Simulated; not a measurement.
# In3O: one candidate structure, part 2 of 4

Where does In3O go from the start given, Ni3Sn (D0_19) type (P6_3/mmc, No. 194)?

DFT PBE, scalar-relativistic, plane waves, PAW.

### 3 A loose first relaxation

The input, input.yaml:

```yaml
crystal:
  lattice:
    - [6.1629369706, 0.0, 0.0]
    - [-3.0814684853, 5.3372599784, 0.0]
    - [0.0, 0.0, 4.9467078127]
  atoms:
    - { symbol: In, position: [0.833, 0.666, 0.25] }
    - { symbol: In, position: [0.167, 0.833, 0.75] }
    - { symbol: In, position: [0.334, 0.167, 0.25] }
    - { symbol: In, position: [0.167, 0.334, 0.75] }
    - { symbol: In, position: [0.833, 0.167, 0.25] }
    - { symbol: In, position: [0.666, 0.833, 0.75] }
    - { symbol: O, position: [0.3333333333, 0.6666666667, 0.25] }
    - { symbol: O, position: [0.6666666667, 0.3333333333, 0.75] }
basis:
  ecutwfc: 420
kpoints:
  mp_grid: { grid: [3, 3, 4] }
hamiltonian:
  xc: pbe
scf:
  occupations: { method: gaussian, width: 0.1 }
  lower_state_search: "off"
output:
  forces: true
  stress: true
  eigenvalues: true
relax:
  adjacent_minimum: "off"
  f_tol: 0.04
  max_steps: 70
  cell: { stress_tol: 0.4 }
```

Command:

```console
$ dft run input.yaml --threads 1 --pin off --max-ram 2560MiB --backend cpu --events-out ev --progress --plain --runs-dir out
```

The program printed:

```text
Warning: RAYON_NUM_THREADS=1 ignored (pool sized by the plan → 1); use --threads N
Engine: dft, aarch64-unknown-linux-gnu
Pseudopotentials: kind: paw
Pseudopotential: In, paw, valence charge 13, recommended cutoff 420 eV (normal), In.paw
Pseudopotential: O, paw, valence charge 6, recommended cutoff 420 eV (normal), O.paw
Functional definition: PBE
  parameter kappa = 0.804
  parameter beta = 0.06672455060314922
  exchange = pbe_x(kappa = kappa, mu = beta*pi^2/3)
  correlation = pbe_c(beta = beta)
Crystal: 8 atoms, lattice volume = 162.713 Å³
Basis set: ecut = 420 eV, 3179 PW (Γ), exchange–correlation on 90×90×72 points (8 copies of the dense FFT grid, shifted against one another)
Bands: 54, of which v1, the nominal top of the filled ones, is band 45 counted from 1 (44 counted from 0)
Symmetry: 24 space group operations
Space group: P63/mmc (ITA 194), of the structure as read, at distance tolerance 5.5e-5 Å
k-points: 9 of 36
Non-local potential: In, projectors of the file, l = 0: 2, l = 1: 2, l = 2: 2, l = 3: 2
Non-local potential: O, projectors of the file, l = 0: 2, l = 1: 2, l = 2: 1
PAW form: soft (Blöchl's): semilocal exchange-correlation on the pseudo side does not see the compensation charge
PAW one-centre angular grid: In, 590 points (default); XC on 64 Gauss nodes
PAW one-centre angular grid: O, 110 points (default); XC on 64 Gauss nodes
Initial density: superposition of atomic densities (neutral atoms: chi_scale 0, normalization atom), corrected by the library's trained network
Initial wavefunctions: pseudopotential atomic-orbital guess
Functional: x = pbe(κ = 0.804, μ = 0.2195149727645171), c = pbe(β = 0.06672455060314922)
SCF iter   1: F=—  HF=-34716.409243 eV  |F-HF|=—  |Δ(HF+E_count)|=         —  Δρ=2.24e-3  dr2=8.66e-3  ethr=1.77e-3  ⟨swp⟩=7.1  Hψ=1819  notcnv=0
preconditioner: auto → Kerker (q_TF=auto, 2.472 Å⁻¹)  [metal: Δε(μ)=0.020 eV  Ē_g=14.196 eV  σ=0.100 eV  W_gap=0.11  n_scr=44 (ndim 8)  ℏωp=27.6 eV  f_vac=0.000  D(μ)=7.43/eV (n_scr^D=70)]
SCF iter   2: F=—  HF=-34716.410290 eV  |F-HF|=—  |Δ(HF+E_count)|=   1.05e-3  Δρ=1.05e-3  dr2=2.13e-3  ethr=9.62e-6  ⟨swp⟩=2.0  Hψ=664  notcnv=0
SCF iter   3: F=—  HF=-34716.410735 eV  |F-HF|=—  |Δ(HF+E_count)|=   4.45e-4  Δρ=2.75e-4  dr2=2.11e-4  ethr=2.37e-6  ⟨swp⟩=1.4  Hψ=477  notcnv=0
SCF iter   4: F=—  HF=-34716.410726 eV  |F-HF|=—  |Δ(HF+E_count)|=   9.47e-6  Δρ=6.76e-5  dr2=1.16e-5  ethr=2.35e-7  ⟨swp⟩=2.0  Hψ=566  notcnv=0
SCF iter   5: F=—  HF=-34716.410777 eV  |F-HF|=—  |Δ(HF+E_count)|=   5.17e-5  Δρ=1.59e-5  dr2=4.64e-7  ethr=1.29e-8  ⟨swp⟩=2.9  Hψ=836  notcnv=0
SCF iter   6: F=-34716.410778 eV  HF=-34716.410778 eV  |F-HF|=1.06e-8  |Δ(HF+E_count)|=   2.83e-7  Δρ=5.10e-6  dr2=5.07e-8  ethr=1.11e-10  ⟨swp⟩=8.6  Hψ=1909  notcnv=0
SCF 1 converged in 6 iterations: F = -34716.410778 eV  dr2 = 5.07e-8
relax step   1: F+E_penalty+E_count = -34716.41077759 eV  Δ(F+E_penalty+E_count) = +0.000e0 eV  max|allowed force component| = 9.294e-1 eV/Å  Δτ_max = 0.0000 Å  P = +3.892 GPa  Ω = 162.713 Å³  (6 SCF iters, dr2 threshold 1.00e-7 eV, accepted)
Crystal: 8 atoms, lattice volume = 178.816 Å³
Basis set: ecut = 420 eV, 3509 PW (Γ), exchange–correlation on 90×90×72 points (8 copies of the dense FFT grid, shifted against one another)
Initial density: handed on by an earlier stage of this run
Initial wavefunctions: those handed on with the density
iter 1 solved again at ethr=2.86e-3 eV; its pass at ethr=3.10e-3 eV (dr2=2.57e0 eV) is discarded
SCF iter   1: F=—  HF=-34716.707619 eV  |F-HF|=—  |Δ(HF+E_count)|=         —  Δρ=2.35e-2  dr2=2.57e0  ethr=2.86e-3  ⟨swp⟩=1.0  Hψ=2754  notcnv=0
preconditioner: auto → Resta (q_TF=auto, 2.433 Å⁻¹)  ε∞=4.6  [insulator: Δε(μ)=0.278 eV  Ē_g=13.960 eV  σ=0.100 eV  W_gap=0.82  n_scr=46 (ndim 8)  ℏωp=26.3 eV  f_vac=0.000  D(μ)=3.65/eV (n_scr^D=20)  ε∞_Penn≈4.6]
SCF iter   2: F=—  HF=-34716.281696 eV  |F-HF|=—  |Δ(HF+E_count)|=   4.26e-1  Δρ=7.32e-3  dr2=2.93e-1  ethr=2.86e-3  ⟨swp⟩=3.1  Hψ=882  notcnv=0
SCF iter   3: F=—  HF=-34716.238457 eV  |F-HF|=—  |Δ(HF+E_count)|=   4.32e-2  Δρ=1.74e-3  dr2=5.43e-3  ethr=3.26e-4  ⟨swp⟩=2.0  Hψ=624  notcnv=0  defer=22
SCF iter   4: F=—  HF=-34716.238741 eV  |F-HF|=—  |Δ(HF+E_count)|=   2.84e-4  Δρ=4.95e-4  dr2=5.05e-4  ethr=6.04e-6  ⟨swp⟩=3.0  Hψ=883  notcnv=0  defer=22
SCF iter   5: F=—  HF=-34716.238827 eV  |F-HF|=—  |Δ(HF+E_count)|=   8.67e-5  Δρ=8.69e-5  dr2=2.37e-5  ethr=5.61e-7  ⟨swp⟩=3.0  Hψ=893  notcnv=0  defer=22
SCF iter   6: F=—  HF=-34716.238831 eV  |F-HF|=—  |Δ(HF+E_count)|=   3.95e-6  Δρ=2.80e-5  dr2=1.92e-6  ethr=2.63e-8  ⟨swp⟩=2.0  Hψ=562  notcnv=0  defer=22
SCF iter   7: F=-34716.238832 eV  HF=-34716.238832 eV  |F-HF|=7.73e-9  |Δ(HF+E_count)|=   2.17e-7  Δρ=4.24e-6  dr2=3.23e-8  ethr=8.89e-10  ⟨swp⟩=9.9  Hψ=2019  notcnv=0
SCF 2 converged in 7 iterations: F = -34716.238832 eV  dr2 = 3.23e-8
relax step   2: F+E_penalty+E_count = -34716.23883161 eV  Δ(F+E_penalty+E_count) = +1.719e-1 eV  max|allowed force component| = 1.335e0 eV/Å  Δτ_max = 0.1796 Å  P = +0.150 GPa  Ω = 178.816 Å³  energy of the carried Pulay correction = -1.848e-2 eV  (7 SCF iters, dr2 threshold 8.00e-7 eV, rejected (line search))
Crystal: 8 atoms, lattice volume = 172.838 Å³
Basis set: ecut = 420 eV, 3401 PW (Γ), exchange–correlation on 90×90×72 points (8 copies of the dense FFT grid, shifted against one another)
iter 1 solved again at ethr=1.16e-3 eV; its pass at ethr=3.10e-3 eV (dr2=1.04e0 eV) is discarded
SCF iter   1: F=—  HF=-34716.884912 eV  |F-HF|=—  |Δ(HF+E_count)|=         —  Δρ=1.57e-2  dr2=1.05e0  ethr=1.16e-3  ⟨swp⟩=1.1  Hψ=2801  notcnv=0
preconditioner: auto → Kerker (q_TF=auto, 2.447 Å⁻¹)  [metal: Δε(μ)=0.095 eV  Ē_g=13.970 eV  σ=0.100 eV  W_gap=0.47  n_scr=44 (ndim 8)  ℏωp=26.8 eV  f_vac=0.000  D(μ)=5.21/eV (n_scr^D=32)]
SCF iter   2: F=—  HF=-34716.763947 eV  |F-HF|=—  |Δ(HF+E_count)|=   1.21e-1  Δρ=6.65e-3  dr2=2.88e-1  ethr=1.16e-3  ⟨swp⟩=2.0  Hψ=562  notcnv=0
SCF iter   3: F=—  HF=-34716.717345 eV  |F-HF|=—  |Δ(HF+E_count)|=   4.66e-2  Δρ=1.68e-3  dr2=1.21e-2  ethr=3.20e-4  ⟨swp⟩=2.0  Hψ=628  notcnv=0
SCF iter   4: F=—  HF=-34716.715035 eV  |F-HF|=—  |Δ(HF+E_count)|=   2.31e-3  Δρ=4.94e-4  dr2=8.16e-4  ethr=1.34e-5  ⟨swp⟩=2.2  Hψ=703  notcnv=0
SCF iter   5: F=—  HF=-34716.714960 eV  |F-HF|=—  |Δ(HF+E_count)|=   7.53e-5  Δρ=1.50e-4  dr2=4.59e-5  ethr=9.07e-7  ⟨swp⟩=2.4  Hψ=721  notcnv=0
SCF iter   6: F=—  HF=-34716.714946 eV  |F-HF|=—  |Δ(HF+E_count)|=   1.39e-5  Δρ=4.12e-5  dr2=3.48e-6  ethr=5.10e-8  ⟨swp⟩=2.0  Hψ=812  notcnv=0
SCF iter   7: F=—  HF=-34716.715012 eV  |F-HF|=—  |Δ(HF+E_count)|=   6.61e-5  Δρ=8.18e-6  dr2=2.13e-7  ethr=3.86e-9  ⟨swp⟩=2.0  Hψ=588  notcnv=0
SCF iter   8: F=—  HF=-34716.715012 eV  |F-HF|=—  |Δ(HF+E_count)|=  4.80e-10  Δρ=2.25e-6  dr2=8.30e-9  ethr=2.37e-10  ⟨swp⟩=2.4  Hψ=795  notcnv=0
SCF iter   9: F=-34716.715012 eV  HF=-34716.715012 eV  |F-HF|=1.75e-10  |Δ(HF+E_count)|=  4.15e-10  Δρ=6.03e-7  dr2=7.75e-10  ethr=5.69e-12  ⟨swp⟩=7.3  Hψ=1824  notcnv=0
SCF 3 converged in 9 iterations: F = -34716.715012 eV  dr2 = 7.75e-10
relax step   3: F+E_penalty+E_count = -34716.71501189 eV  Δ(F+E_penalty+E_count) = -3.042e-1 eV  max|allowed force component| = 1.123e-1 eV/Å  Δτ_max = 0.0623 Å  P = +0.215 GPa  Ω = 172.838 Å³  energy of the carried Pulay correction = -1.183e-2 eV  (9 SCF iters, accepted)
Crystal: 8 atoms, lattice volume = 173.509 Å³
Basis set: ecut = 420 eV, 3413 PW (Γ), exchange–correlation on 90×90×72 points (8 copies of the dense FFT grid, shifted against one another)
iter 1 solved again at ethr=9.89e-6 eV; its pass at ethr=3.10e-3 eV (dr2=8.90e-3 eV) is discarded
SCF iter   1: F=—  HF=-34716.720405 eV  |F-HF|=—  |Δ(HF+E_count)|=         —  Δρ=1.56e-3  dr2=9.39e-3  ethr=9.89e-6  ⟨swp⟩=2.3  Hψ=2151  notcnv=0
preconditioner: auto → Kerker (q_TF=auto, 2.446 Å⁻¹)  [metal: Δε(μ)=0.042 eV  Ē_g=13.954 eV  σ=0.100 eV  W_gap=0.23  n_scr=44 (ndim 8)  ℏωp=26.7 eV  f_vac=0.000  D(μ)=6.43/eV (n_scr^D=46)]
SCF iter   2: F=—  HF=-34716.719440 eV  |F-HF|=—  |Δ(HF+E_count)|=   9.64e-4  Δρ=5.68e-4  dr2=1.99e-3  ethr=9.89e-6  ⟨swp⟩=1.0  Hψ=486  notcnv=0
SCF iter   3: F=—  HF=-34716.719112 eV  |F-HF|=—  |Δ(HF+E_count)|=   3.28e-4  Δρ=1.34e-4  dr2=1.47e-4  ethr=2.21e-6  ⟨swp⟩=1.2  Hψ=488  notcnv=0
SCF iter   4: F=—  HF=-34716.719117 eV  |F-HF|=—  |Δ(HF+E_count)|=   4.79e-6  Δρ=7.02e-5  dr2=8.83e-6  ethr=1.64e-7  ⟨swp⟩=2.2  Hψ=663  notcnv=0
iter 5 did not close the SCF: its close was put off for the readings that it lacked (scf_convergence_deferred on its scf_iter line)
SCF iter   5: F=-34716.719115 eV  HF=-34716.719115 eV  |F-HF|=9.88e-8  |Δ(HF+E_count)|=   1.97e-6  Δρ=1.78e-5  dr2=6.29e-7  ethr=9.81e-9  ⟨swp⟩=2.2  Hψ=876  notcnv=0
SCF iter   6: F=-34716.719115 eV  HF=-34716.719115 eV  |F-HF|=1.04e-8  |Δ(HF+E_count)|=   1.05e-7  Δρ=4.54e-6  dr2=3.28e-8  ethr=6.99e-10  ⟨swp⟩=2.3  Hψ=1617  notcnv=0
SCF 4 converged in 6 iterations: F = -34716.719115 eV  dr2 = 3.28e-8
relax step   4: F+E_penalty+E_count = -34716.71911524 eV  Δ(F+E_penalty+E_count) = -4.103e-3 eV  max|allowed force component| = 8.735e-3 eV/Å  Δτ_max = 0.0077 Å  P = +0.030 GPa  Ω = 173.509 Å³  energy of the carried Pulay correction = -1.259e-2 eV  (6 SCF iters, dr2 threshold 8.00e-7 eV, accepted)
Initial wavefunctions: pseudopotential atomic-orbital guess (no wavefunctions were taken with the density)
iter 1 solved again at ethr=5.89e-8 eV; its pass at ethr=3.10e-3 eV (dr2=5.30e-5 eV) is discarded
SCF iter   1: F=—  HF=-34716.736048 eV  |F-HF|=—  |Δ(HF+E_count)|=         —  Δρ=3.73e-4  dr2=5.84e-5  ethr=5.89e-8  ⟨swp⟩=3.3  Hψ=3231  notcnv=0
preconditioner: auto → Kerker (q_TF=auto, 2.446 Å⁻¹)  [metal: Δε(μ)=0.015 eV  Ē_g=13.953 eV  σ=0.100 eV  W_gap=0.08  n_scr=44 (ndim 8)  ℏωp=26.7 eV  f_vac=0.000  D(μ)=6.63/eV (n_scr^D=58)]
SCF iter   2: F=—  HF=-34716.736104 eV  |F-HF|=—  |Δ(HF+E_count)|=   5.56e-5  Δρ=1.75e-4  dr2=7.74e-6  ethr=5.89e-8  ⟨swp⟩=2.0  Hψ=891  notcnv=0
SCF iter   3: F=—  HF=-34716.736117 eV  |F-HF|=—  |Δ(HF+E_count)|=   1.31e-5  Δρ=2.81e-5  dr2=5.66e-7  ethr=8.60e-9  ⟨swp⟩=2.0  Hψ=892  notcnv=0
iter 4 did not close the SCF: its close was put off for the readings that it lacked (scf_convergence_deferred on its scf_iter line)
SCF iter   4: F=-34716.736118 eV  HF=-34716.736118 eV  |F-HF|=1.54e-9  |Δ(HF+E_count)|=   8.56e-7  Δρ=2.08e-6  dr2=4.88e-9  ethr=6.29e-10  ⟨swp⟩=2.0  Hψ=891  notcnv=0
iter 5 did not close the SCF: its close was put off for the readings that it lacked (scf_convergence_deferred on its scf_iter line)
SCF iter   5: F=-34716.736118 eV  HF=-34716.736118 eV  |F-HF|=8.00e-11  |Δ(HF+E_count)|=  7.42e-10  Δρ=4.78e-7  dr2=4.03e-10  ethr=5.42e-12  ⟨swp⟩=2.9  Hψ=895  notcnv=0
SCF iter   6: F=-34716.736118 eV  HF=-34716.736118 eV  |F-HF|=7.28e-12  |Δ(HF+E_count)|=  3.64e-11  Δρ=1.17e-7  dr2=3.33e-11  ethr=1.00e-12  ⟨swp⟩=2.1  Hψ=1138  notcnv=0
SCF 5 converged in 6 iterations: F = -34716.736118 eV  dr2 = 3.33e-11
relax step   5: F+E_penalty+E_count = -34716.73611767 eV  Δ(F+E_penalty+E_count) = -1.700e-2 eV  max|allowed force component| = 8.976e-3 eV/Å  Δτ_max = 0.0000 Å  P = +0.151 GPa  Ω = 173.509 Å³  stress off target by 3.88e-1 GPa  SCF on the basis re-selected at this cell (its energy is not comparable with the rows above)  (6 SCF iters)
basis re-selected at this cell: Δ(F+E_penalty+E_count) = -1.700e-2 eV, ΔP = +0.121 GPa vs the last step (what re-selecting the basis moved, of the pressure what is left beyond the Pulay correction that the steps carried, after the strain that the cell walked since its last selection, with what the two solves' SCF thresholds leave and, on support functions, any second-order correction that the steps lacked; it is no measure of the basis error at this ecutwfc). This SCF's stress stands 3.88e-1 GPa from its target on what of the cell is left free (relax.cell.stress_tol is 4.00e-1 GPa) and its largest allowed force component is 8.98e-3 eV/Å (relax.f_tol is 4.00e-2 eV/Å): within both
SCF converged after 6 iterations
Free energy (F): -34716.736118 eV
Harris-Foulkes:  -34716.736118 eV  (|F-HF|=7.28e-12)
Internal energy: -34716.702952 eV  (E = F + TS)
E sigma→0 (E₀):  -34716.719535 eV
Entropy (-TS):   -0.033166 eV (-4.146 meV/atom)
Fermi energy:    9.357438 eV
--- Per-component energies (eV) ---
  E_band       = -171.797637
  E_kinetic    = 1783.984751
  E_local      = -6984.664546  (includes V_loc(G=0)·N_el)
  E_nonlocal   = 2293.313777
  E_hartree    = 2688.211164
  E_xc         = -1441.808383
  E_vxc        = -785.214624  (∫ρ·V_xc dr)
  E_paw        = -25222.467242  (= ΣΔE_a)
  E_vpaw       = -1855.643719  (= ΣTr[D̂ρ^β])
  E_aug_tail   = 0.004685  (compensation charges beyond the density's cutoff)
  E_ewald      = -7833.277157
  E_smearing   = -0.033166  (= −TS)
  E_closure    = 0.000000  (closes the sum)
  Σ components = -34716.736118   (vs F -34716.736118, Δ=0.00e0)
--- Forces (eV/Å), atoms counted from 1 ---
  atom   1  In     0.00000000    -0.00897588     0.00000000
  atom   2  In     0.00777334    -0.00448794     0.00000000
  atom   3  In     0.00777334     0.00448794     0.00000000
  atom   4  In     0.00000000     0.00897588     0.00000000
  atom   5  In    -0.00777334     0.00448794     0.00000000
  atom   6  In    -0.00777334    -0.00448794     0.00000000
  atom   7  O      0.00000000    -0.00000000     0.00000000
  atom   8  O      0.00000000     0.00000000     0.00000000
  max |Σ_I F_I| component: 1.65e-17 eV/Å
--- Stress (GPa, compression-positive) ---
        0.032042       0.000000       0.000000
        0.000000       0.032042       0.000000
        0.000000       0.000000       0.388374
  P = ⅓ Tr σ = 0.1508 GPa (1.508 kbar)
--- Band table (eV; the first three rows and the last of 9) ---
  k-point 0: bands = ["-6.7763", "-6.7590", "-5.5352", "-5.4779", "-5.4779", "-5.4289", "-5.4243", "-5.3420", "-5.3420", "-5.2841", "-5.2841", "-5.2662", "-5.1973", "-5.1973", "-5.0872", "-5.0846", "-5.0738", "-5.0334", "-5.0334", "-4.9996", "-4.9996", "-4.9712", "-4.9712", "-4.9345", "-4.9345", "-4.8918", "-4.8918", "-4.8300", "-4.8300", "-4.8101", "-4.7949", "-4.7658", "0.8414", "4.9641", "4.9641", "5.1496", "5.3988", "5.3988", "5.9061", "6.5027", "7.5538", "8.0135", "8.0135", "9.2859", "9.2859", "9.3609", "9.5971", "11.3159", "11.3159", "12.4085", "12.4085", "12.6607", "12.6607", "13.8585"]
  k-point 1: bands = ["-6.7696", "-6.7638", "-5.5165", "-5.4572", "-5.4572", "-5.4394", "-5.3621", "-5.3621", "-5.3563", "-5.2970", "-5.2970", "-5.2252", "-5.2252", "-5.2033", "-5.1887", "-5.0828", "-5.0250", "-5.0119", "-5.0119", "-4.9994", "-4.9994", "-4.9552", "-4.9552", "-4.9383", "-4.9383", "-4.9118", "-4.9118", "-4.8842", "-4.7988", "-4.7988", "-4.7866", "-4.7692", "1.1359", "3.4419", "5.3144", "5.3144", "5.7294", "5.7294", "6.1322", "7.5195", "7.6587", "7.6587", "7.9581", "8.1109", "8.1109", "8.4425", "10.7167", "10.7167", "11.1858", "11.1858", "11.5218", "15.0529", "15.0529", "15.1709"]
  k-point 2: bands = ["-6.7657", "-6.7657", "-5.4748", "-5.4748", "-5.4099", "-5.4099", "-5.4099", "-5.4099", "-5.2765", "-5.2765", "-5.2765", "-5.2765", "-5.2554", "-5.2554", "-5.0613", "-5.0613", "-5.0473", "-5.0473", "-5.0151", "-5.0151", "-5.0151", "-5.0151", "-4.9473", "-4.9473", "-4.9473", "-4.9473", "-4.8271", "-4.8271", "-4.8271", "-4.8271", "-4.7775", "-4.7775", "1.9994", "1.9994", "6.2687", "6.2687", "6.2687", "6.2687", "6.3434", "6.3434", "6.7941", "6.7941", "6.7941", "6.7941", "9.2779", "9.2779", "10.6376", "10.6376", "10.6376", "10.6376", "12.9475", "12.9475", "17.1589", "17.1589"]
  k-point 8: bands = ["-6.7285", "-6.7285", "-5.4033", "-5.4033", "-5.3510", "-5.3510", "-5.2639", "-5.2639", "-5.2340", "-5.2340", "-5.2098", "-5.2098", "-5.1727", "-5.1727", "-5.1032", "-5.1032", "-5.0831", "-5.0831", "-5.0763", "-5.0763", "-5.0468", "-5.0468", "-5.0286", "-5.0286", "-4.9796", "-4.9796", "-4.9504", "-4.9504", "-4.8932", "-4.8932", "-4.8447", "-4.8447", "2.9318", "2.9318", "3.0537", "3.0537", "5.5363", "5.5363", "7.2181", "7.2181", "7.8009", "7.8009", "8.8498", "8.8498", "10.3568", "10.3568", "10.9559", "10.9559", "10.9593", "10.9593", "14.2722", "14.2722", "14.4928", "14.4928"]
--- Relaxed structure (4 steps of the walk, 3 accepted, 1 SCFs on fresh bases) ---
  F+E_penalty+E_count = -34716.73611767 eV   max|allowed force component| = 8.976e-3 eV/Å   (the final SCF, on the basis selected at the relaxed cell)
  cell:  # Å, volume = 173.5093 Å³
    - [6.275247732733783, -2.898852830109165e-34, 0.0]
    - [-3.1376238663668916, 5.434523951588157, 0.0]
    - [0.0, 0.0, 5.087803510447339]
  atoms:
    - { symbol: In, position: [0.8264367744234922, 0.6528735488469845, 0.24999999999999997] }
    - { symbol: In, position: [0.17356322557650788, 0.8264367744234924, 0.7499999999999999] }
    - { symbol: In, position: [0.3471264511530156, 0.1735632255765078, 0.24999999999999997] }
    - { symbol: In, position: [0.1735632255765078, 0.3471264511530156, 0.7499999999999999] }
    - { symbol: In, position: [0.8264367744234921, 0.1735632255765078, 0.24999999999999997] }
    - { symbol: In, position: [0.6528735488469847, 0.8264367744234924, 0.7499999999999999] }
    - { symbol: O, position: [0.3333333333333333, 0.6666666666666667, 0.24999999999999997] }
    - { symbol: O, position: [0.6666666666666667, 0.3333333333333333, 0.7499999999999999] }
```

Run time: 22 s. Hardware: 1 thread of Arm Neoverse V2, shared host; peak memory 0.44 GiB.

Step by step:

```csv
step,E - E(step 1) (eV/cell),largest force component (eV/Å),pressure (GPa),volume (Å³)
1,0.0000,0.9294,3.89,162.71
2,0.1719,1.3355,0.15,178.82
3,-0.3042,0.1123,0.22,172.84
4,-0.3083,0.0087,0.03,173.51
5,-0.3253,0.0090,0.15,173.51
```

Step 1 is the start. Step 5 repeats the geometry before it on a plane-wave basis chosen anew for that cell, so its energy need not be comparable with the rows above. Step 2 was tried and not accepted.

|  | before | after | change |
| --- | --- | --- | --- |
| a (Å) | 6.163 | 6.275 | +1.8 % |
| b (Å) | 6.163 | 6.275 | +1.8 % |
| c (Å) | 4.947 | 5.088 | +2.9 % |
| volume (Å³/atom) | 20.34 | 21.69 | +6.6 % |
| shortest distance (Å) | 3.045 | 3.008 | -1.2 % |
| space group (0.01 Å) | P6_3/mmc | P6_3/mmc | same |

Forces and stress were held to the start's 24 operations: a distortion of lower symmetry was not tested.

(Continued in part 3 of 4.)
